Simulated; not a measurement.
# AsS2: which structure is lowest

2 trial structures of AsS2 are relaxed, then compared.

Program: an electronic-structure code. Level of theory: DFT PBE, scalar-relativistic, plane waves, PAW. These are calculated values, not measurements.

## (1) The system as given

It takes space group R-3m (No. 166, trigonal). The conventional cell has a = 3.678 Å, b = 3.678 Å, c = 16.662 Å, α = 90.00°, β = 90.00°, γ = 120.00°. As (site symmetry -3m) has 6 S at 2.54 Å as nearest neighbours. S (site symmetry 3m) is surrounded by 3 As at 2.54 Å.

Structure file:

```cif
data_structure
_symmetry_space_group_name_H-M 'R-3m:H'
_symmetry_Int_Tables_number 166
_cell_length_a 3.6778
_cell_length_b 3.6778
_cell_length_c 16.6617
_cell_angle_alpha 90.000
_cell_angle_beta 90.000
_cell_angle_gamma 120.000
_cell_volume 195.17
loop_
_atom_site_label
_atom_site_type_symbol
_atom_site_symmetry_multiplicity
_atom_site_Wyckoff_symbol
_atom_site_fract_x
_atom_site_fract_y
_atom_site_fract_z
_atom_site_occupancy
As1 As 3 a 0.00000 0.00000 0.00000 1
S1 S 6 c 0.00000 0.00000 0.75000 1
```

This is candidate A: cadmium chloride type (R-3m, No. 166).

## (2) Quick check of gap, pressure and forces (candidate A)

input.yaml

```yaml
crystal:
  lattice:
    - [1.8388831698, 1.0616796931, 5.5538975827]
    - [-1.8388831698, 1.0616796931, 5.5538975827]
    - [0.0, -2.1233593862, 5.5538975827]
  atoms:
    - { symbol: As, position: [0.0, 0.0, 0.0] }
    - { symbol: S, position: [0.75, 0.75, 0.75] }
    - { symbol: S, position: [0.25, 0.25, 0.25] }
basis:
  ecutwfc: 420
kpoints:
  mp_grid: { grid: [6, 6, 6] }
hamiltonian:
  xc: pbe
scf:
  occupations: { method: gaussian, width: 0.1 }
  lower_state_search: "off"
output:
  forces: true
  stress: true
  eigenvalues: true
```

Command:

```console
$ dft run input.yaml --threads 1 --pin off --max-ram 2560MiB --backend cpu --events-out ev --progress --plain --runs-dir out
```

What it wrote, cut to the lines that bear on the results:

```text
[...]
SCF converged after 6 iterations
Free energy (F): -6659.933049 eV
[...]
E sigma→0 (E₀):  -6659.928877 eV
Entropy (-TS):   -0.008345 eV (-2.782 meV/atom)
Fermi energy:    6.427403 eV
[...]
--- Forces (eV/Å), atoms counted from 1 ---
  atom   1  As    -0.00000000     0.00000000     0.00000000
  atom   2  S      0.00000000     0.00000000     0.19435657
  atom   3  S     -0.00000000    -0.00000000    -0.19435657
[...]
--- Stress (GPa, compression-positive) ---
       -6.112650       0.000000       0.000000
        0.000000      -6.112650       0.000000
        0.000000       0.000000       2.386055
  P = ⅓ Tr σ = -3.2797 GPa (-32.797 kbar)
--- Band table (eV; the first three rows and the last of 32) ---
  k-point 0: bands = ["-30.0491", "-30.0449", "-30.0449", "-30.0426", "-30.0426", "-8.8012", "-5.7944", "-1.5750", "4.3323", "4.3323", "5.0128", "5.0128", "5.0344", "5.8201", "7.9201", "8.8020", "8.8020", "14.1049"]
[...]
```

Run time: 1.1 s. Hardware: 1 thread of Intel Xeon 6975P-C (Granite Rapids), shared host; peak memory 0.39 GiB.

From the probe: pressure -3.3 GPa, largest force 0.19 eV/Å, gap on this mesh none (metal). By this gap the next run takes a mesh of 12×12×12.

## (3) The relaxation (candidate A)

input.yaml, as its differences from that of step 2:

```diff
@@ -12,3 +12,3 @@
 kpoints:
-  mp_grid: { grid: [6, 6, 6] }
+  mp_grid: { grid: [12, 12, 12] }
 hamiltonian:
@@ -17,3 +17,2 @@
   occupations: { method: gaussian, width: 0.1 }
-  lower_state_search: "off"
 output:
@@ -22 +21,6 @@
   eigenvalues: true
+relax:
+  adjacent_minimum: "off"
+  f_tol: 0.01
+  max_steps: 80
+  cell: { stress_tol: 0.05 }
```

Command:

```console
$ dft run input.yaml --threads 1 --pin off --max-ram 2560MiB --backend cpu --events-out ev --progress --plain --runs-dir out
```

What it wrote:

```text
Warning: RAYON_NUM_THREADS=1 ignored (pool sized by the plan → 1); use --threads N
basis.fft_grid_basis auto: the FFT boxes are laid along the combinations [[1, 0, -1], [0, 1, -1], [0, 0, 1]] of the cell's own vectors, 3.678, 3.678 and 5.946 Å long. The dense box has 25×25×40 points. Along the cell's own vectors, as sized, it would have 40×40×40, 2.56 times as many. Of the 12 symmetry operations that the crystal satisfies within crystal.symmetry.tolerance (time reversal apart; of a slab, those that keep its plane) the dense box along the cell's own vectors carries 12, and the one as laid loses 8 of those. basis.fft_grid_basis: typed keeps the cell's own vectors: state it where this run's energies or levels are differenced outside the engine with another run's, or held beside a run that keeps those vectors.
Engine: dft, x86_64-unknown-linux-gnu
Pseudopotentials: kind: paw
Pseudopotential: As, paw, valence charge 15, recommended cutoff 420 eV (normal), As.paw
Pseudopotential: S, paw, valence charge 6, recommended cutoff 420 eV (normal), S.paw
Functional definition: PBE
  parameter kappa = 0.804
  parameter beta = 0.06672455060314922
  exchange = pbe_x(kappa = kappa, mu = beta*pi^2/3)
  correlation = pbe_c(beta = beta)
Crystal: 3 atoms, lattice volume = 65.057 Å³
Basis set: ecut = 420 eV, 1261 PW (Γ), FFT grids on a1−a3, a2−a3, a3, exchange–correlation on 50×50×80 points (8 copies of the dense FFT grid, shifted against one another)
Bands: 18, of which v1, the nominal top of the filled ones, is band 14 counted from 1 (13 counted from 0)
Symmetry: 12 space group operations
Space group: R-3m (ITA 166), of the structure as read, at distance tolerance 4.0e-5 Å
k-points: 189 of 1728
Non-local potential: As, projectors of the file, l = 0: 2, l = 1: 2, l = 2: 3, l = 3: 1
Non-local potential: S, projectors of the file, l = 0: 2, l = 1: 2, l = 2: 2
PAW form: soft (Blöchl's): semilocal exchange-correlation on the pseudo side does not see the compensation charge
PAW one-centre angular grid: As, 590 points (default); XC on 64 Gauss nodes
PAW one-centre angular grid: S, 110 points (default); XC on 64 Gauss nodes
Initial density: superposition of atomic densities (neutral atoms: chi_scale 0, normalization atom), corrected by the library's trained network
Initial wavefunctions: pseudopotential atomic-orbital guess
Functional: x = pbe(κ = 0.804, μ = 0.2195149727645171), c = pbe(β = 0.06672455060314922)
SCF iter   1: F=—  HF=-6659.934281 eV  |F-HF|=—  |Δ(HF+E_count)|=         —  Δρ=1.83e-3  dr2=1.25e-3  ethr=1.77e-3  ⟨swp⟩=5.2  Hψ=17217  notcnv=0
preconditioner: auto → LDOS  [metal: Δε(μ)=0.010 eV  Ē_g=9.769 eV  σ=0.100 eV  W_gap=0.06  n_scr=16 (ndim 8)  ℏωp=19.0 eV  f_vac=0.023  D(μ)=1.66/eV (n_scr^D=14)  β→1.0]
SCF iter   2: F=—  HF=-6659.934380 eV  |F-HF|=—  |Δ(HF+E_count)|=   9.86e-5  Δρ=5.76e-4  dr2=4.19e-4  ethr=4.63e-6  ⟨swp⟩=2.2  Hψ=6718  notcnv=0
SCF iter   3: F=—  HF=-6659.934281 eV  |F-HF|=—  |Δ(HF+E_count)|=   9.87e-5  Δρ=1.87e-4  dr2=4.35e-5  ethr=1.55e-6  ⟨swp⟩=2.0  Hψ=4539  notcnv=0
SCF iter   4: F=—  HF=-6659.934357 eV  |F-HF|=—  |Δ(HF+E_count)|=   7.64e-5  Δρ=3.85e-5  dr2=1.31e-6  ethr=1.61e-7  ⟨swp⟩=2.0  Hψ=4470  notcnv=0
SCF iter   5: F=—  HF=-6659.934358 eV  |F-HF|=—  |Δ(HF+E_count)|=   3.68e-7  Δρ=1.14e-5  dr2=1.14e-7  ethr=4.86e-9  ⟨swp⟩=2.0  Hψ=5981  notcnv=0
SCF iter   6: F=-6659.934358 eV  HF=-6659.934358 eV  |F-HF|=7.46e-10  |Δ(HF+E_count)|=   2.43e-8  Δρ=2.65e-6  dr2=5.40e-9  ethr=3.70e-10  ⟨swp⟩=4.6  Hψ=12986  notcnv=0
SCF 1 converged in 6 iterations: F = -6659.934358 eV  dr2 = 5.40e-9
relax step   1: F+E_penalty+E_count = -6659.93435774 eV  Δ(F+E_penalty+E_count) = +0.000e0 eV  max|allowed force component| = 1.302e-1 eV/Å  Δτ_max = 0.0000 Å  P = -3.305 GPa  Ω = 65.057 Å³  (6 SCF iters, dr2 threshold 1.00e-7 eV, accepted)
Crystal: 3 atoms, lattice volume = 60.113 Å³
Basis set: ecut = 420 eV, 1171 PW (Γ), FFT grids on a1−a3, a2−a3, a3, exchange–correlation on 50×50×80 points (8 copies of the dense FFT grid, shifted against one another)
Initial density: handed on by an earlier stage of this run
Initial wavefunctions: those handed on with the density
iter 1 solved again at ethr=1.60e-4 eV; its pass at ethr=3.10e-3 eV (dr2=4.32e-2 eV) is discarded
SCF iter   1: F=—  HF=-6660.061310 eV  |F-HF|=—  |Δ(HF+E_count)|=         —  Δρ=6.75e-3  dr2=4.42e-2  ethr=1.60e-4  ⟨swp⟩=1.0  Hψ=21210  notcnv=0
preconditioner: auto → Kerker (q_TF=auto, 2.388 Å⁻¹)  [metal: Δε(μ)=0.011 eV  Ē_g=9.906 eV  σ=0.100 eV  W_gap=0.06  n_scr=16 (ndim 8)  ℏωp=19.7 eV  f_vac=0.006  D(μ)=1.09/eV (n_scr^D=2)]
SCF iter   2: F=—  HF=-6660.053090 eV  |F-HF|=—  |Δ(HF+E_count)|=   8.22e-3  Δρ=3.93e-3  dr2=1.61e-2  ethr=1.60e-4  ⟨swp⟩=1.0  Hψ=3402  notcnv=0
SCF iter   3: F=—  HF=-6660.048499 eV  |F-HF|=—  |Δ(HF+E_count)|=   4.59e-3  Δρ=8.35e-4  dr2=8.39e-4  ethr=5.96e-5  ⟨swp⟩=2.0  Hψ=4199  notcnv=0
SCF iter   4: F=—  HF=-6660.048515 eV  |F-HF|=—  |Δ(HF+E_count)|=   1.60e-5  Δρ=3.87e-4  dr2=1.47e-4  ethr=3.11e-6  ⟨swp⟩=2.7  Hψ=5881  notcnv=0
SCF iter   5: F=—  HF=-6660.048467 eV  |F-HF|=—  |Δ(HF+E_count)|=   4.81e-5  Δρ=1.39e-4  dr2=3.43e-5  ethr=5.43e-7  ⟨swp⟩=2.0  Hψ=5701  notcnv=0
SCF iter   6: F=—  HF=-6660.048474 eV  |F-HF|=—  |Δ(HF+E_count)|=   7.08e-6  Δρ=6.16e-5  dr2=5.42e-6  ethr=1.27e-7  ⟨swp⟩=2.0  Hψ=5956  notcnv=0
SCF iter   7: F=-6660.048478 eV  HF=-6660.048478 eV  |F-HF|=1.93e-7  |Δ(HF+E_count)|=   3.89e-6  Δρ=1.66e-5  dr2=2.84e-7  ethr=1.11e-9  ⟨swp⟩=4.6  Hψ=17504  notcnv=0
SCF 2 converged in 7 iterations: F = -6660.048478 eV  dr2 = 2.84e-7
relax step   2: F+E_penalty+E_count = -6660.04847820 eV  Δ(F+E_penalty+E_count) = -1.141e-1 eV  max|allowed force component| = 5.879e-1 eV/Å  Δτ_max = 0.0921 Å  P = -1.524 GPa  Ω = 60.113 Å³  energy of the carried Pulay correction = +3.449e-4 eV  (7 SCF iters, dr2 threshold 3.00e-7 eV, accepted)
Crystal: 3 atoms, lattice volume = 61.718 Å³
Basis set: ecut = 420 eV, 1219 PW (Γ), FFT grids on a1−a3, a2−a3, a3, exchange–correlation on 50×50×80 points (8 copies of the dense FFT grid, shifted against one another)
iter 1 solved again at ethr=2.14e-5 eV; its pass at ethr=3.10e-3 eV (dr2=5.78e-3 eV) is discarded
SCF iter   1: F=—  HF=-6660.107840 eV  |F-HF|=—  |Δ(HF+E_count)|=         —  Δρ=3.94e-3  dr2=5.77e-3  ethr=2.14e-5  ⟨swp⟩=1.2  Hψ=23738  notcnv=0
preconditioner: auto → LDOS  [metal: Δε(μ)=0.019 eV  Ē_g=10.100 eV  σ=0.100 eV  W_gap=0.11  n_scr=16 (ndim 8)  ℏωp=19.5 eV  f_vac=0.021  D(μ)=1.26/eV (n_scr^D=2)  β→1.0]
SCF iter   2: F=—  HF=-6660.106969 eV  |F-HF|=—  |Δ(HF+E_count)|=   8.72e-4  Δρ=1.01e-3  dr2=7.01e-4  ethr=2.14e-5  ⟨swp⟩=2.0  Hψ=5008  notcnv=0
SCF iter   3: F=—  HF=-6660.106784 eV  |F-HF|=—  |Δ(HF+E_count)|=   1.85e-4  Δρ=1.80e-4  dr2=4.43e-5  ethr=2.60e-6  ⟨swp⟩=2.0  Hψ=5959  notcnv=0
SCF iter   4: F=—  HF=-6660.106831 eV  |F-HF|=—  |Δ(HF+E_count)|=   4.76e-5  Δρ=8.00e-5  dr2=5.31e-6  ethr=1.64e-7  ⟨swp⟩=2.0  Hψ=5967  notcnv=0
SCF iter   5: F=-6660.106829 eV  HF=-6660.106829 eV  |F-HF|=1.59e-8  |Δ(HF+E_count)|=   2.47e-6  Δρ=1.66e-5  dr2=1.98e-7  ethr=1.11e-9  ⟨swp⟩=3.8  Hψ=16168  notcnv=0
SCF 3 converged in 5 iterations: F = -6660.106829 eV  dr2 = 1.98e-7
relax step   3: F+E_penalty+E_count = -6660.10682888 eV  Δ(F+E_penalty+E_count) = -5.835e-2 eV  max|allowed force component| = 2.774e-3 eV/Å  Δτ_max = 0.1009 Å  P = +0.414 GPa  Ω = 61.718 Å³  energy of the carried Pulay correction = +2.300e-4 eV  (5 SCF iters, dr2 threshold 3.00e-7 eV, accepted)
[... from here on, the SCF cycles and remarks between the steps are left out ...]
relax step   4: F+E_penalty+E_count = -6660.11370864 eV  Δ(F+E_penalty+E_count) = -6.880e-3 eV  max|allowed force component| = 2.956e-2 eV/Å  Δτ_max = 0.0355 Å  P = +0.438 GPa  Ω = 63.078 Å³  energy of the carried Pulay correction = +1.348e-4 eV  (5 SCF iters, dr2 threshold 3.00e-7 eV, accepted)
relax step   5: F+E_penalty+E_count = -6660.11604005 eV  Δ(F+E_penalty+E_count) = -2.331e-3 eV  max|allowed force component| = 2.713e-3 eV/Å  Δτ_max = 0.0227 Å  P = +0.031 GPa  Ω = 64.408 Å³  energy of the carried Pulay correction = +4.377e-5 eV  (5 SCF iters, dr2 threshold 3.00e-7 eV, accepted)
relax step   6: F+E_penalty+E_count = -6660.11653262 eV  Δ(F+E_penalty+E_count) = -4.926e-4 eV  max|allowed force component| = 3.094e-3 eV/Å  Δτ_max = 0.0164 Å  P = +0.053 GPa  Ω = 65.122 Å³  energy of the carried Pulay correction = -4.320e-6 eV  (5 SCF iters, dr2 threshold 5.87e-8 eV, accepted)
relax step   7: F+E_penalty+E_count = -6660.11655995 eV  Δ(F+E_penalty+E_count) = -2.733e-5 eV  max|allowed force component| = 4.336e-4 eV/Å  Δτ_max = 0.0040 Å  P = +0.003 GPa  Ω = 65.352 Å³  energy of the carried Pulay correction = -1.970e-5 eV  (5 SCF iters, dr2 threshold 1.18e-8 eV, accepted)
relax step   8: F+E_penalty+E_count = -6660.11655823 eV  Δ(F+E_penalty+E_count) = +1.726e-6 eV  max|allowed force component| = 1.215e-4 eV/Å  Δτ_max = 0.0021 Å  P = +0.002 GPa  Ω = 65.448 Å³  energy of the carried Pulay correction = -2.615e-5 eV  (6 SCF iters, accepted)
relax step   9: F+E_penalty+E_count = -6660.11799162 eV  Δ(F+E_penalty+E_count) = -1.433e-3 eV  max|allowed force component| = 2.341e-4 eV/Å  Δτ_max = 0.0000 Å  P = +0.046 GPa  Ω = 65.448 Å³  stress off target by 1.24e-1 GPa  SCF on the basis re-selected at this cell (its energy is not comparable with the rows above)  (6 SCF iters)
relax step  10: F+E_penalty+E_count = -6660.11843551 eV  Δ(F+E_penalty+E_count) = -4.439e-4 eV  max|allowed force component| = 1.076e-3 eV/Å  Δτ_max = 0.0174 Å  P = +0.037 GPa  Ω = 66.294 Å³  energy of the carried Pulay correction = -6.135e-5 eV  (5 SCF iters, dr2 threshold 3.82e-8 eV, accepted)
relax step  11: F+E_penalty+E_count = -6660.11857140 eV  Δ(F+E_penalty+E_count) = -1.359e-4 eV  max|allowed force component| = 5.977e-3 eV/Å  Δτ_max = 0.0173 Å  P = +0.034 GPa  Ω = 67.156 Å³  energy of the carried Pulay correction = -1.325e-4 eV  (6 SCF iters, dr2 threshold 1.25e-8 eV, accepted)
relax step  12: F+E_penalty+E_count = -6660.11857271 eV  Δ(F+E_penalty+E_count) = -1.311e-6 eV  max|allowed force component| = 4.802e-3 eV/Å  Δτ_max = 0.0015 Å  P = -0.005 GPa  Ω = 67.275 Å³  energy of the carried Pulay correction = -1.431e-4 eV  (4 SCF iters, dr2 threshold 8.77e-9 eV, accepted)
relax step  13: F+E_penalty+E_count = -6660.11856193 eV  Δ(F+E_penalty+E_count) = +1.077e-5 eV  max|allowed force component| = 1.177e-5 eV/Å  Δτ_max = 0.0049 Å  P = -0.003 GPa  Ω = 67.521 Å³  energy of the carried Pulay correction = -1.654e-4 eV  (7 SCF iters, accepted)
Basis set: ecut = 420 eV, 1311 PW (Γ), FFT grids on a1−a3, a2−a3, a3, exchange–correlation on 48×48×96 points (8 copies of the dense FFT grid, shifted against one another)
iter 1 solved again at ethr=1.89e-7 eV; its pass at ethr=3.10e-3 eV (dr2=5.09e-5 eV) is discarded
SCF iter   1: F=—  HF=-6660.118698 eV  |F-HF|=—  |Δ(HF+E_count)|=         —  Δρ=2.46e-5  dr2=3.85e-8  ethr=1.89e-7  ⟨swp⟩=3.0  Hψ=26880  notcnv=0
preconditioner: auto → LDOS  [metal: Δε(μ)=0.004 eV  Ē_g=10.053 eV  σ=0.100 eV  W_gap=0.02  n_scr=16 (ndim 8)  ℏωp=18.6 eV  f_vac=0.099  D(μ)=2.35/eV (n_scr^D=22)  β→1.0]
SCF iter   2: F=—  HF=-6660.118723 eV  |F-HF|=—  |Δ(HF+E_count)|=   2.53e-5  Δρ=5.30e-6  dr2=2.81e-8  ethr=1.42e-10  ⟨swp⟩=3.1  Hψ=7721  notcnv=0
SCF iter   3: F=—  HF=-6660.118723 eV  |F-HF|=—  |Δ(HF+E_count)|=   1.06e-7  Δρ=1.91e-6  dr2=2.80e-10  ethr=1.04e-10  ⟨swp⟩=2.0  Hψ=5954  notcnv=0
SCF iter   4: F=-6660.118723 eV  HF=-6660.118723 eV  |F-HF|=2.09e-10  |Δ(HF+E_count)|=   3.68e-8  Δρ=2.79e-7  dr2=2.77e-11  ethr=1.00e-12  ⟨swp⟩=7.3  Hψ=18329  notcnv=0
SCF 14 converged in 4 iterations: F = -6660.118723 eV  dr2 = 2.77e-11
relax step  14: F+E_penalty+E_count = -6660.11872339 eV  Δ(F+E_penalty+E_count) = -1.615e-4 eV  max|allowed force component| = 3.075e-5 eV/Å  Δτ_max = 0.0000 Å  P = -0.005 GPa  Ω = 67.521 Å³  stress off target by 7.73e-3 GPa  SCF on the basis re-selected at this cell (its energy is not comparable with the rows above)  (4 SCF iters)
basis re-selected at this cell: Δ(F+E_penalty+E_count) = -1.615e-4 eV, ΔP = -0.002 GPa vs the last step (what re-selecting the basis moved, of the pressure what is left beyond the Pulay correction that the steps carried, after the strain that the cell walked since its last selection, with what the two solves' SCF thresholds leave and, on support functions, any second-order correction that the steps lacked; it is no measure of the basis error at this ecutwfc). The dense FFT grid was sized anew with the basis: this SCF ran on 24×24×48 points, the steps before it on 24×24×45, so part of this shift can come from that change (see relax.cell in the input reference). This SCF's stress stands 7.73e-3 GPa from its target on what of the cell is left free (relax.cell.stress_tol is 5.00e-2 GPa) and its largest allowed force component is 3.08e-5 eV/Å (relax.f_tol is 1.00e-2 eV/Å): within both
SCF converged after 4 iterations
Free energy (F): -6660.118723 eV
Harris-Foulkes:  -6660.118723 eV  (|F-HF|=2.09e-10)
Internal energy: -6660.106975 eV  (E = F + TS)
E sigma→0 (E₀):  -6660.112849 eV
Entropy (-TS):   -0.011749 eV (-3.916 meV/atom)
Fermi energy:    6.099431 eV
--- Per-component energies (eV) ---
  E_band       = -306.484442
  E_kinetic    = 312.910457
  E_local      = -3018.054842  (includes V_loc(G=0)·N_el)
  E_nonlocal   = -611.556725
  E_hartree    = 1520.628785
  E_xc         = -271.849506
  E_vxc        = -252.014781  (∫ρ·V_xc dr)
  E_paw        = -3036.322303  (= ΣΔE_a)
  E_vpaw       = 220.973997  (= ΣTr[D̂ρ^β])
  E_aug_tail   = 0.000013  (compensation charges beyond the density's cutoff)
  E_ewald      = -1555.862855
  E_smearing   = -0.011749  (= −TS)
  E_closure    = -0.000000  (closes the sum)
  Σ components = -6660.118723   (vs F -6660.118723, Δ=0.00e0)
--- Forces (eV/Å), atoms counted from 1 ---
  atom   1  As     0.00000000     0.00000000    -0.00000000
  atom   2  S      0.00000000     0.00000000    -0.00003075
  atom   3  S     -0.00000000    -0.00000000     0.00003075
  max |Σ_I F_I| component: 6.94e-18 eV/Å
--- Stress (GPa, compression-positive) ---
       -0.007734       0.000000       0.000000
        0.000000      -0.007734       0.000000
        0.000000       0.000000       0.001296
  P = ⅓ Tr σ = -0.0047 GPa (-0.047 kbar)
--- Band table (eV; the first three rows and the last of 189) ---
  k-point 0: bands = ["-30.4644", "-30.4589", "-30.4589", "-30.4562", "-30.4562", "-9.8088", "-6.9772", "-2.0256", "4.2627", "4.2627", "4.2717", "5.0417", "5.0417", "5.5510", "8.2520", "8.7133", "8.7133", "12.6512"]
  k-point 1: bands = ["-30.4641", "-30.4591", "-30.4589", "-30.4562", "-30.4558", "-9.7134", "-6.9173", "-2.0533", "3.3445", "3.9716", "4.1838", "4.6509", "5.1369", "6.2466", "8.4758", "8.8744", "8.8766", "12.8668"]
  k-point 2: bands = ["-30.4635", "-30.4599", "-30.4590", "-30.4562", "-30.4545", "-9.4295", "-6.7490", "-2.2004", "2.1138", "3.4416", "3.4769", "4.4055", "5.1587", "6.6378", "8.5490", "9.2743", "9.7548", "12.7737"]
  k-point 188: bands = ["-30.4644", "-30.4589", "-30.4589", "-30.4562", "-30.4562", "-9.7771", "-7.1010", "-1.6501", "3.1985", "4.2378", "4.2378", "5.0749", "5.0749", "6.3534", "8.1389", "8.7094", "8.7094", "13.8369"]
--- Relaxed structure (12 steps of the walk, 12 accepted, 2 SCFs on fresh bases) ---
  F+E_penalty+E_count = -6660.11872339 eV   max|allowed force component| = 3.075e-5 eV/Å   (the final SCF, on the basis selected at the relaxed cell)
  cell:  # Å, volume = 67.5207 Å³
    - [1.7376407766525082, 1.0032273701551961, 6.455446628676184]
    - [-1.7376407766525082, 1.0032273701551961, 6.455446628676184]
    - [2.2047960477660633e-17, -2.006454740310392, 6.455446628676184]
  atoms:
    - { symbol: As, position: [-2.776386132674898e-19, -2.7763861326749096e-19, -2.7763861326749e-19] }
    - { symbol: S, position: [0.7421611379620828, 0.7421611379620827, 0.7421611379620828] }
    - { symbol: S, position: [0.25783886203791745, 0.2578388620379174, 0.2578388620379174] }
```

It took 84 s on 1 thread of Intel Xeon 6975P-C (Granite Rapids), shared host; peak memory 0.54 GiB.

Relaxation path:

| step | energy from step 1 (eV/cell) | largest force component (eV/Å) | pressure (GPa) | volume (Å³) |
| --- | --- | --- | --- | --- |
| 1 | 0.0000 | 0.1302 | -3.31 | 65.06 |
| 2 | -0.1141 | 0.5879 | -1.52 | 60.11 |
| 3 | -0.1725 | 0.0028 | 0.41 | 61.72 |
| 4 | -0.1794 | 0.0296 | 0.44 | 63.08 |
| 5 | -0.1817 | 0.0027 | 0.03 | 64.41 |
| 6 | -0.1822 | 0.0031 | 0.05 | 65.12 |
| 7 | -0.1822 | 0.0004 | 0.00 | 65.35 |
| 8 | -0.1822 | 0.0001 | 0.00 | 65.45 |
| 9 | -0.1836 | 0.0002 | 0.05 | 65.45 |
| 10 | -0.1841 | 0.0011 | 0.04 | 66.29 |
| 11 | -0.1842 | 0.0060 | 0.03 | 67.16 |
| 12 | -0.1842 | 0.0048 | 0.00 | 67.28 |
| 13 | -0.1842 | 0.0000 | 0.00 | 67.52 |
| 14 | -0.1844 | 0.0000 | 0.00 | 67.52 |

Step 1 is the start. Steps 9, 14 each repeat the geometry before them on a plane-wave basis chosen anew, so the energy can jump there without any move.

Lengths and angles in the start's conventional setting:

|  | before | after | change |
| --- | --- | --- | --- |
| a (Å) | 3.678 | 3.475 | -5.5 % |
| b (Å) | 3.678 | 3.475 | -5.5 % |
| c (Å) | 16.662 | 19.366 | +16.2 % |
| volume (Å³/atom) | 21.69 | 22.51 | +3.8 % |
| shortest distance (Å) | 2.537 | 2.483 | -2.1 % |
| space group (0.01 Å) | R-3m | R-3m | same |

The run keeps the 12 symmetry operations of the start, so it could not have lowered the symmetry.

## (4) Changing settings: eigensolver.kind davidson, accuracy low, ecutwfc left out

input.yaml, as its differences from that of step 3:

```diff
@@ -9,4 +9,2 @@
     - { symbol: S, position: [0.25, 0.25, 0.25] }
-basis:
-  ecutwfc: 420
 kpoints:
@@ -17,6 +15,7 @@
   occupations: { method: gaussian, width: 0.1 }
+  eigensolver: { kind: davidson }
 output:
   forces: true
+  eigenvalues: true
   stress: true
-  eigenvalues: true
 relax:
@@ -26 +25,2 @@
   cell: { stress_tol: 0.05 }
+accuracy: low
```

Command:

```console
$ dft run input.yaml --threads 1 --pin off --max-ram 2560MiB --backend cpu --events-out ev --progress --plain --runs-dir out
```

What it wrote, cut to the lines that bear on the results:

```text
Warning: RAYON_NUM_THREADS=1 ignored (pool sized by the plan → 1); use --threads N
[...]
[... 4 set-up lines as earlier in the session ...]
[...]
Crystal: 3 atoms, lattice volume = 65.057 Å³
[...]
  cell:  # Å, volume = 67.5210 Å³
    - [1.7376384833394631, 1.0032260461102922, 6.455488829843494]
    - [-1.7376384833394631, 1.0032260461102922, 6.455488829843494]
    - [2.2049265906583067e-17, -2.006452092220584, 6.455488829843494]
  atoms:
    - { symbol: As, position: [7.635061864855987e-19, 7.635061864855979e-19, 7.635061864855986e-19] }
    - { symbol: S, position: [0.7421606783341207, 0.7421606783341206, 0.7421606783341207] }
    - { symbol: S, position: [0.25783932166587925, 0.2578393216658792, 0.2578393216658792] }
```

It took 1.7 min on 1 thread of Intel Xeon 6975P-C (Granite Rapids), shared host; peak memory 0.49 GiB.

```tsv
run	ending	energy change	pressure (GPa)	gap (eV)	force (eV/Å)	cycles	time
step 3	converged	0	0.0	0.00	0.00	-	84 s
variant	converged	0.0 meV/atom	0.0	0.00	0.00	-	1.7 min
```

With the changed solver the energy agrees within 0.5 meV/atom.

[end of part 1 of 4]
